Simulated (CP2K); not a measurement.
# C2H3F2Si (SMILES [H]/[C]=C\[SiH](F)F): GFN2-xTB

What is the energy change on altering one bond length of C2H3F2Si at GFN2-xTB? 

Program for the calculation: CP2K 2026.2.

4 further runs of the same task are left out: 1 that didn't finish, 3 set aside as unsound or not needed. Runs told in other sessions of the task aren't counted.

### Step 1. The structure to begin with

C2H3F2Si: 8 atoms, total charge 0, spin state doublet. As SMILES, `[H]/[C]=C\[SiH](F)F`. Geometry: relaxed at PBE0-D4/def2-TZVP. This is one conformer, not always the lowest.

Bond lengths: C1–C2 1.305 Å, C2–Si3 1.846 Å, Si3–F4 1.588 Å, Si3–F5 1.588 Å, C1–H6 1.082 Å, C2–H7 1.091 Å, Si3–H8 1.473 Å. Angles: C1–C2–Si3 118.6°, C2–Si3–F4 110.3°, C2–Si3–F5 110.3°, F4–Si3–F5 106.1°, C1–C2–H7 120.9°, Si3–C2–H7 120.5°, C2–C1–H6 137.0°, C2–Si3–H8 112.0°, F4–Si3–H8 109.0°, F5–Si3–H8 108.9°.

### Step 2. The energy at GFN2-xTB

calc.inp reads:

```
&GLOBAL
  PROJECT_NAME calc
  RUN_TYPE ENERGY
  PRINT_LEVEL MEDIUM
&END GLOBAL
&FORCE_EVAL
  METHOD QS
  &DFT
    MULTIPLICITY 2
    LSD T
    &QS
      METHOD XTB
      EPS_DEFAULT 1.0E-10
      &XTB
        GFN_TYPE TBLITE
        &TBLITE
          METHOD GFN2
        &END TBLITE
        CHECK_ATOMIC_CHARGES F
      &END XTB
    &END QS
    &POISSON
      PERIODIC NONE
      POISSON_SOLVER ANALYTIC
    &END POISSON
    &SCF
      SCF_GUESS ATOMIC
      EPS_SCF 1.0E-06
      MAX_SCF 150
      ADDED_MOS 4
      &DIAGONALIZATION
        ALGORITHM STANDARD
      &END DIAGONALIZATION
      &MIXING
        METHOD DIRECT_P_MIXING
        ALPHA 0.4
      &END MIXING
      &SMEAR ON
        METHOD FERMI_DIRAC
        ELECTRONIC_TEMPERATURE [K] 300
        FIXED_MAGNETIC_MOMENT 1.0
      &END SMEAR
    &END SCF
    &PRINT
      &MOMENTS
        PERIODIC F
        REFERENCE COM
        MAX_MOMENT 1
      &END MOMENTS
      &MO ON
        ENERGIES T
        OCCUPATION_NUMBERS T
        NDIGITS 6
        &EACH
          QS_SCF 0
        &END EACH
        ADD_LAST NUMERIC
      &END MO
      &HIRSHFELD OFF
      &END HIRSHFELD
    &END PRINT
  &END DFT
  &SUBSYS
    &CELL
      ABC 15.7 14.4 16.2
      PERIODIC NONE
    &END CELL
    &COORD
      C      8.645750     8.179900     9.464650
      C      8.739250     7.824600     8.212150
      Si     7.188150     7.464100     7.278350
      F      7.218550     5.981800     6.709950
      F      7.070650     8.418200     6.014650
      H      7.854250     8.340600    10.185350
      H      9.712050     7.741700     7.724350
      H      5.987950     7.630600     8.116650
    &END COORD
  &END SUBSYS
&END FORCE_EVAL
```

The run is started by

```sh
$ OMP_NUM_THREADS=1 cp2k.psmp calc.inp > calc.out
```

What it wrote:

```text
CP2K| version string:                                       CP2K version 2026.2
[...]
 GLOBAL| Method name                                                        CP2K
[...]
 GLOBAL| Run type                                                         ENERGY
[...]
                             - Atoms:                                          8
[...]
                             - Spherical basis functions:                     28
[...]
 Number of electrons:                                                         15
[...]
  *** SCF run converged in    19 steps ***
[...]
  Fermi energy:                                                -0.31393861059939
[...]
 TB_DIPOLE| Moment [Debye]         -0.12685628       0.36612926       1.31167972
 TB_DIPOLE| Derivative [a.u.]       0.00000000       0.00000000       0.00000000
[...]
 ENERGY| Total FORCE_EVAL ( QS ) energy [hartree]            -17.001270865948598
[...]
```

Wall time 0.26 s (1 thread of Arm Neoverse V2, shared host).

### Step 3. The distorted shape at the same level

run.inp reads:

```
&GLOBAL
 PROJECT_NAME run
 RUN_TYPE ENERGY
 PRINT_LEVEL MEDIUM
&END

&FORCE_EVAL
 METHOD QS
 &DFT
  MULTIPLICITY 2
  LSD T
  &QS
   METHOD XTB
   EPS_DEFAULT 1.0E-10
   &XTB
    GFN_TYPE TBLITE
    &TBLITE
     METHOD GFN2
    &END
    CHECK_ATOMIC_CHARGES F
   &END
  &END
  &POISSON
   PERIODIC NONE
   POISSON_SOLVER ANALYTIC
  &END
  &SCF
   SCF_GUESS ATOMIC
   EPS_SCF 1.0E-06
   MAX_SCF 150
   ADDED_MOS 4
   &DIAGONALIZATION
    ALGORITHM STANDARD
   &END
   &MIXING
    METHOD DIRECT_P_MIXING
    ALPHA 0.4
   &END
   &SMEAR ON
    METHOD FERMI_DIRAC
    ELECTRONIC_TEMPERATURE [K] 300
    FIXED_MAGNETIC_MOMENT 1.0
   &END
  &END
  &PRINT
   &MOMENTS
    PERIODIC F
    REFERENCE COM
    MAX_MOMENT 1
   &END
   &MO ON
    ENERGIES T
    OCCUPATION_NUMBERS T
    NDIGITS 6
    &EACH
     QS_SCF 0
    &END
    ADD_LAST NUMERIC
   &END
   &HIRSHFELD OFF
   &END
  &END
 &END
 &SUBSYS
  &CELL
   ABC 15.7 15.2 16.2
   PERIODIC NONE
  &END
  &COORD
   C      8.645750     8.950498     9.464650
   C      8.739250     8.595198     8.212150
   Si     7.188150     8.234698     7.278350
   F      7.233751     6.011202     6.425732
   F      7.070650     9.188798     6.014650
   H      7.854250     9.111198    10.185350
   H      9.712050     8.512298     7.724350
   H      5.987950     8.401198     8.116650
  &END
 &END
&END
```

The run is started by

```sh
$ OMP_NUM_THREADS=1 cp2k.psmp run.inp > run.out
```

What it wrote:

```text
CP2K| version string:                                       CP2K version 2026.2
[...]
 GLOBAL| Method name                                                        CP2K
[...]
 GLOBAL| Run type                                                         ENERGY
[...]
                             - Atoms:                                          8
[...]
                             - Spherical basis functions:                     28
[...]
 Number of electrons:                                                         15
[...]
  *** SCF run converged in    67 steps ***
[...]
  Fermi energy:                                                -0.35888859612077
[...]
 TB_DIPOLE| Moment [Debye]          0.14304255       3.98710888       3.08298742
 TB_DIPOLE| Derivative [a.u.]       0.00000000       0.00000000       0.00000000
[...]
 ENERGY| Total FORCE_EVAL ( QS ) energy [hartree]            -16.917283437134607
[...]
```

Run time: 0.38 s. Hardware: 1 thread of Arm Neoverse V2, shared host.

### Step 4. Results

Level: GFN2-xTB.

| quantity | value |
| --- | --- |
| first shape: total energy | -17.00127 Eh |
| first shape: dipole moment (from atomic charges alone) | 1.37 D |
| first shape: HOMO energy (highest over α and β) | -9.46 eV |
| first shape: LUMO energy (lowest over α and β) | -8.46 eV |
| first shape: dispersion energy | -11.14 kJ/mol |
| distorted shape: total energy | -16.91728 Eh |
| distorted shape: dipole moment (from atomic charges alone) | 5.04 D |
| distorted shape: HOMO energy (highest over α and β) | -10.33 eV |
| distorted shape: LUMO energy (lowest over α and β) | -9.41 eV |
| distorted shape: dispersion energy | -11.08 kJ/mol |
| energy change with the Si3–F4 bond stretched from 1.588 to 2.382 Å | 2.285 eV |

In words: With the Si3–F4 bond stretched from 1.588 to 2.382 Å the energy rises by 2.29 eV (221 kJ/mol). The first shape isn't relaxed at this level, so the change isn't measured from a minimum. The dipole (first shape) comes from point charges on the atoms alone, without atomic dipoles, so it is partial. The dipole (distorted shape) comes from point charges on the atoms alone, without atomic dipoles, so it is partial.
